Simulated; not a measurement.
# CS2: one candidate structure, part 3 of 3

Aim: relax CS2 from this start, 2H molybdenite type (P6_3/mmc, No. 194), and see where it ends.

DFT PBE, scalar-relativistic, plane waves, PAW.

## (7) Relaxation repeated from the new cell

input.yaml reads:

```yaml
crystal:
  lattice:
    - [2.7933415433, 0.0, 0.0]
    - [-1.3966707717, 2.4191047379, 0.0]
    - [0.0, 0.0, 13.8312517502]
  atoms:
    - { symbol: C, position: [0.3333333333, 0.6666666667, 0.25] }
    - { symbol: C, position: [0.6666666667, 0.3333333333, 0.75] }
    - { symbol: S, position: [0.3333333333, 0.6666666667, 0.648261213] }
    - { symbol: S, position: [0.6666666667, 0.3333333333, 0.148261213] }
    - { symbol: S, position: [0.3333333333, 0.6666666667, 0.851738787] }
    - { symbol: S, position: [0.6666666667, 0.3333333333, 0.351738787] }
basis:
  ecutwfc: 420
kpoints:
  mp_grid: { grid: [18, 18, 4] }
hamiltonian:
  xc: pbe
scf:
  occupations: { method: gaussian, width: 0.1 }
output:
  forces: true
  stress: true
  eigenvalues: true
  write_density: true
  write_potential: true
  elf: true
  volumetric_format: npy
relax:
  adjacent_minimum: "off"
  f_tol: 0.01
  max_steps: 80
  cell: { stress_tol: 0.05 }
```

Started as:

```sh
$ dft run input.yaml --threads 1 --pin off --max-ram 2560MiB --backend cpu --events-out ev --progress --plain --runs-dir out
```

The program printed:

```text
Warning: RAYON_NUM_THREADS=1 ignored (pool sized by the plan → 1); use --threads N
Engine: dft, x86_64-unknown-linux-gnu
Pseudopotentials: kind: paw
Pseudopotential: C, paw, valence charge 4, recommended cutoff 420 eV (normal), C.paw
Pseudopotential: S, paw, valence charge 6, recommended cutoff 420 eV (normal), S.paw
Functional definition: PBE
  parameter kappa = 0.804
  parameter beta = 0.06672455060314922
  exchange = pbe_x(kappa = kappa, mu = beta*pi^2/3)
  correlation = pbe_c(beta = beta)
Crystal: 6 atoms, lattice volume = 93.463 Å³
Basis set: ecut = 420 eV, 1847 PW (Γ), exchange–correlation on 40×40×192 points (8 copies of the dense FFT grid, shifted against one another)
Bands: 22, of which v1, the nominal top of the filled ones, is band 16 counted from 1 (15 counted from 0)
Symmetry: 24 space group operations
Space group: P63/mmc (ITA 194), of the structure as read, at distance tolerance 4.5e-5 Å
k-points: 111 of 1296
Non-local potential: C, projectors of the file, l = 0: 2, l = 1: 2, l = 2: 1
Non-local potential: S, projectors of the file, l = 0: 2, l = 1: 2, l = 2: 2
PAW form: soft (Blöchl's): semilocal exchange-correlation on the pseudo side does not see the compensation charge
PAW one-centre angular grid: C, 110 points (default); XC on 64 Gauss nodes
PAW one-centre angular grid: S, 110 points (default); XC on 64 Gauss nodes
Initial density: superposition of atomic densities (neutral atoms: chi_scale 0, normalization atom), corrected by the library's trained network
Initial wavefunctions: pseudopotential atomic-orbital guess
Functional: x = pbe(κ = 0.804, μ = 0.2195149727645171), c = pbe(β = 0.06672455060314922)
SCF iter   1: F=—  HF=-4099.603429 eV  |F-HF|=—  |Δ(HF+E_count)|=         —  Δρ=1.20e-2  dr2=2.22e-1  ethr=1.77e-3  ⟨swp⟩=7.7  Hψ=14480  notcnv=0
preconditioner: auto → LDOS  [metal: Δε(μ)=0.013 eV  Ē_g=9.612 eV  σ=0.100 eV  W_gap=0.07  n_scr=10 (ndim 8)  ℏωp=21.7 eV  f_vac=0.105  D(μ)=2.00/eV (n_scr^D=8)  β→1.0]
SCF iter   2: F=—  HF=-4099.595075 eV  |F-HF|=—  |Δ(HF+E_count)|=   8.35e-3  Δρ=8.64e-3  dr2=1.90e-1  ethr=6.93e-4  ⟨swp⟩=3.1  Hψ=5513  notcnv=0  defer=153
SCF iter   3: F=—  HF=-4099.561296 eV  |F-HF|=—  |Δ(HF+E_count)|=   3.38e-2  Δρ=9.50e-4  dr2=1.81e-3  ethr=5.95e-4  ⟨swp⟩=2.0  Hψ=3711  notcnv=0  defer=153
SCF iter   4: F=—  HF=-4099.561031 eV  |F-HF|=—  |Δ(HF+E_count)|=   2.65e-4  Δρ=2.20e-4  dr2=3.63e-5  ethr=5.66e-6  ⟨swp⟩=2.0  Hψ=3921  notcnv=0  defer=153
SCF iter   5: F=—  HF=-4099.561149 eV  |F-HF|=—  |Δ(HF+E_count)|=   1.19e-4  Δρ=4.05e-5  dr2=9.93e-7  ethr=1.13e-7  ⟨swp⟩=2.1  Hψ=4044  notcnv=0  defer=153
SCF iter   6: F=—  HF=-4099.561151 eV  |F-HF|=—  |Δ(HF+E_count)|=   1.41e-6  Δρ=1.11e-5  dr2=1.32e-7  ethr=3.13e-10  ⟨swp⟩=13.4  Hψ=21780  notcnv=0
SCF iter   7: F=-4099.561151 eV  HF=-4099.561151 eV  |F-HF|=2.08e-9  |Δ(HF+E_count)|=   2.37e-9  Δρ=1.76e-6  dr2=1.55e-9  ethr=3.13e-10  ⟨swp⟩=9.3  Hψ=16051  notcnv=0
SCF 1 converged in 7 iterations: F = -4099.561151 eV  dr2 = 1.55e-9
relax step   1: F+E_penalty+E_count = -4099.56115086 eV  Δ(F+E_penalty+E_count) = +0.000e0 eV  max|allowed force component| = 7.927e-4 eV/Å  Δτ_max = 0.0000 Å  P = +0.000 GPa  Ω = 93.463 Å³  (7 SCF iters, dr2 threshold 1.00e-7 eV, accepted)
Initial density: handed on by an earlier stage of this run
Initial wavefunctions: pseudopotential atomic-orbital guess (no wavefunctions were taken with the density)
iter 1 solved again at ethr=3.79e-7 eV; its pass at ethr=3.10e-3 eV (dr2=1.21e-4 eV) is discarded
SCF iter   1: F=—  HF=-4099.561053 eV  |F-HF|=—  |Δ(HF+E_count)|=         —  Δρ=2.49e-6  dr2=4.08e-9  ethr=3.79e-7  ⟨swp⟩=3.3  Hψ=20880  notcnv=0
eigensolver tolerance schedule: the retry pair's looser diagonalisation over-reported the residual by 29779.80 of it (diagonalisation noise at an unbounded share of the residual, at the tolerance the schedule requests for it); recorded, not acted on — ethr = c·dr2/N_el stays at c = 1.0e-1
preconditioner: auto → LDOS  [metal: Δε(μ)=0.014 eV  Ē_g=9.612 eV  σ=0.100 eV  W_gap=0.08  n_scr=10 (ndim 8)  ℏωp=21.7 eV  f_vac=0.102  D(μ)=2.31/eV (n_scr^D=8)  β→1.0]
SCF iter   2: F=—  HF=-4099.561151 eV  |F-HF|=—  |Δ(HF+E_count)|=   9.77e-5  Δρ=2.37e-6  dr2=4.54e-9  ethr=1.27e-11  ⟨swp⟩=3.9  Hψ=6994  notcnv=0
SCF iter   3: F=—  HF=-4099.561151 eV  |F-HF|=—  |Δ(HF+E_count)|=  7.14e-10  Δρ=5.74e-7  dr2=2.53e-10  ethr=1.27e-11  ⟨swp⟩=2.4  Hψ=4104  notcnv=0
SCF iter   4: F=—  HF=-4099.561151 eV  |F-HF|=—  |Δ(HF+E_count)|=  1.61e-10  Δρ=2.09e-7  dr2=7.33e-11  ethr=1.00e-12  ⟨swp⟩=2.2  Hψ=3615  notcnv=0
SCF iter   5: F=-4099.561151 eV  HF=-4099.561151 eV  |F-HF|=8.19e-12  |Δ(HF+E_count)|=  7.28e-12  Δρ=6.24e-8  dr2=8.63e-12  ethr=1.00e-12  ⟨swp⟩=7.5  Hψ=13080  notcnv=0
SCF 2 converged in 5 iterations: F = -4099.561151 eV  dr2 = 8.63e-12
relax step   2: F+E_penalty+E_count = -4099.56115086 eV  Δ(F+E_penalty+E_count) = -3.602e-10 eV  max|allowed force component| = 7.909e-4 eV/Å  Δτ_max = 0.0000 Å  P = +0.000 GPa  Ω = 93.463 Å³  stress off target by 1.28e-2 GPa  SCF on the basis re-selected at this cell (its energy is not comparable with the rows above)  (5 SCF iters)
basis re-selected at this cell: Δ(F+E_penalty+E_count) = -3.602e-10 eV, ΔP = -0.000 GPa vs the last step (what re-selecting the basis moved, of the pressure what is left beyond the Pulay correction that the steps carried, after the strain that the cell walked since its last selection, with what the two solves' SCF thresholds leave and, on support functions, any second-order correction that the steps lacked; it is no measure of the basis error at this ecutwfc). This SCF's stress stands 1.28e-2 GPa from its target on what of the cell is left free (relax.cell.stress_tol is 5.00e-2 GPa) and its largest allowed force component is 7.91e-4 eV/Å (relax.f_tol is 1.00e-2 eV/Å): within both
SCF converged after 5 iterations
Free energy (F): -4099.561151 eV
Harris-Foulkes:  -4099.561151 eV  (|F-HF|=8.19e-12)
Internal energy: -4099.549592 eV  (E = F + TS)
E sigma→0 (E₀):  -4099.555372 eV
Entropy (-TS):   -0.011558 eV (-1.926 meV/atom)
Fermi energy:    6.828348 eV
--- Per-component energies (eV) ---
  E_band       = -4.017794
  E_kinetic    = 586.444359
  E_local      = -1204.113344  (includes V_loc(G=0)·N_el)
  E_nonlocal   = 171.407433
  E_hartree    = 467.039551
  E_xc         = -479.539050
  E_vxc        = -462.654318  (∫ρ·V_xc dr)
  E_paw        = -2596.011561  (= ΣΔE_a)
  E_vpaw       = -29.180958  (= ΣTr[D̂ρ^β])
  E_aug_tail   = 0.000013  (compensation charges beyond the density's cutoff)
  E_ewald      = -1044.776992
  E_smearing   = -0.011558  (= −TS)
  E_closure    = 0.000000  (closes the sum)
  Σ components = -4099.561151   (vs F -4099.561151, Δ=0.00e0)
--- Forces (eV/Å), atoms counted from 1 ---
  atom   1  C      0.00000000    -0.00000000     0.00000000
  atom   2  C     -0.00000000     0.00000000     0.00000000
  atom   3  S     -0.00000000    -0.00000000    -0.00079092
  atom   4  S      0.00000000     0.00000000    -0.00079092
  atom   5  S     -0.00000000    -0.00000000     0.00079092
  atom   6  S      0.00000000     0.00000000     0.00079092
  max |Σ_I F_I| component: 2.89e-16 eV/Å
--- Stress (GPa, compression-positive) ---
       -0.005696       0.000000       0.000000
        0.000000      -0.005696       0.000000
        0.000000       0.000000       0.012776
  P = ⅓ Tr σ = 0.0005 GPa (0.005 kbar)
--- Band table (eV; the first three rows and the last of 111) ---
  k-point 0: bands = ["-11.4445", "-11.4335", "-8.8146", "-8.7732", "-2.5871", "-2.3670", "2.1799", "2.7801", "6.3973", "6.3973", "6.3990", "6.3990", "8.1655", "9.2590", "9.2590", "9.2660", "9.2660", "9.2816", "10.4289", "10.4289", "10.4315", "10.4315"]
  k-point 1: bands = ["-11.4429", "-11.4351", "-8.8086", "-8.7793", "-2.5565", "-2.4011", "2.2635", "2.6867", "6.3975", "6.3975", "6.3987", "6.3987", "8.3171", "9.0974", "9.2600", "9.2600", "9.2650", "9.2650", "10.4293", "10.4293", "10.4311", "10.4311"]
  k-point 2: bands = ["-11.4390", "-11.4390", "-8.7940", "-8.7940", "-2.4806", "-2.4806", "2.4703", "2.4703", "6.3983", "6.3983", "6.3983", "6.3983", "8.6926", "8.6926", "9.2625", "9.2625", "9.2625", "9.2625", "10.4304", "10.4304", "10.4304", "10.4304"]
  k-point 110: bands = ["-6.2226", "-6.2226", "-4.3860", "-4.3860", "-4.2599", "-4.2599", "-0.6487", "-0.6487", "-0.0845", "-0.0845", "2.2152", "2.2152", "2.2611", "2.2611", "6.1226", "6.1226", "6.8592", "6.8592", "7.5823", "7.5823", "10.3631", "10.3631"]
--- Relaxed structure (1 steps of the walk, 1 accepted, 1 SCFs on fresh bases) ---
  F+E_penalty+E_count = -4099.56115086 eV   max|allowed force component| = 7.909e-4 eV/Å   (the final SCF, on the basis selected at the relaxed cell)
  cell:  # Å, volume = 93.4631 Å³
    - [2.793341543274464, 2.8867486075645127e-11, 0.0]
    - [-1.3966707716622322, 2.419104737907681, 0.0]
    - [0.0, 0.0, 13.8312517502]
  atoms:
    - { symbol: C, position: [0.33333333333333337, 0.6666666666666667, 0.24999999999999997] }
    - { symbol: C, position: [0.6666666666666667, 0.3333333333333333, 0.75] }
    - { symbol: S, position: [0.33333333333333337, 0.6666666666666667, 0.648261213] }
    - { symbol: S, position: [0.6666666666666667, 0.3333333333333333, 0.14826121299999998] }
    - { symbol: S, position: [0.33333333333333337, 0.6666666666666667, 0.8517387869999999] }
    - { symbol: S, position: [0.6666666666666667, 0.3333333333333333, 0.35173878699999994] }
```

Wall time 72 s (1 thread of Intel Xeon at 2.50GHz (Skylake/Cascade Lake), shared host); peak memory 0.5 GiB.

Relaxation path:

| step | energy from step 1 (eV/cell) | largest force component (eV/Å) | pressure (GPa) | volume (Å³) |
| --- | --- | --- | --- | --- |
| 1 | 0.0000 | 0.0008 | 0.00 | 93.46 |
| 2 | 0.0000 | 0.0008 | 0.00 | 93.46 |

Step 1 is the start. Step 2 repeats the geometry before it on a plane-wave basis chosen anew for that cell, so its energy need not be comparable with the rows above.

|  | before | after | change |
| --- | --- | --- | --- |
| a (Å) | 2.793 | 2.793 | 0.0 % |
| b (Å) | 2.793 | 2.793 | 0.0 % |
| c (Å) | 13.831 | 13.831 | 0.0 % |
| volume (Å³/atom) | 15.58 | 15.58 | 0.0 % |
| shortest distance (Å) | 2.140 | 2.140 | 0.0 % |
| space group (0.01 Å) | P6_3/mmc | P6_3/mmc | same |

Forces and stress were held to the start's 24 operations: a distortion of lower symmetry was not tested.

Density in a lattice plane of the grid's cell (edges 2.79 and 13.83 Å, at 0.333 of the third edge), which holds C and S.

Ten even steps from ' ' (0.01 e/Å³) to '@' (1.53 e/Å³):
```
            
..::..      
--==--......
::::::==++--
::..::%%@@%%
::::::==++--
--==--......
..::..      
            
            
            
..  ..++##++
--..--**..**
::::::++**++
::--::......
::::::++**++
--..--**..**
..  ..++##++
            
            
```
Columns run along the first of these edges and rows up along the second, over one cell in 6 and 20 even steps from the bottom left corner. Atoms in the plane (fractional): C at (0.67, 0.75), S at (0.67, 0.15), S at (0.67, 0.35).

ELF in the same plane.

Ten even steps from '0' (0.01) to '9' (0.91):
```
232000
787312
787313
555676
515717
555676
787313
787312
232000
000000
202686
727999
727606
535888
565101
535888
727606
727999
202686
000000
```
Columns run along the first of these edges and rows up along the second, over one cell in 6 and 20 even steps from the bottom left corner. Atoms in the plane (fractional): C at (0.67, 0.75), S at (0.67, 0.15), S at (0.67, 0.35).

Both are smooth fields of the valence electrons: close to the nuclei they are not physical.

The highest ELF values outside the cores: 0.93 beside S, off the lines to its neighbours, 0.9 Å from S; 0.83 on the S–C line, 0.8 Å from S; 0.80 beside C, off the lines to its neighbours, 0.6 Å from C.

## (8) Results

What follows sums up all 3 parts. Changes of volume or cell count from the first structure of part 1.

Formation energies count from the elements, computed with the same settings in runs not shown here.

```
                          quantity                                                                        value
                              cell  a = 2.793 Å, b = 2.793 Å, c = 13.831 Å, α = 90.00°, β = 90.00°, γ = 120.00°
                       space group                                                           P6_3/mmc (No. 194)
                            volume                                                                15.58 Å³/atom
                   gap on the mesh                                                                 none (metal)
formation energy from the elements                                                               +1.762 eV/atom
```

What this shows: The space group stayed P6_3/mmc, and from the first guess the volume went from 21.84 to 15.58 Å³/atom. The formation energy of +1.76 eV/atom is positive, so the elements lie lower than this structure; another structure of the compound can lie lower. Spin polarisation is off in the runs that give these values; a magnetic solution could lie lower. Layers here are held mostly by dispersion, which this level lacks, so their spacing and the stiffness across them are unreliable there.
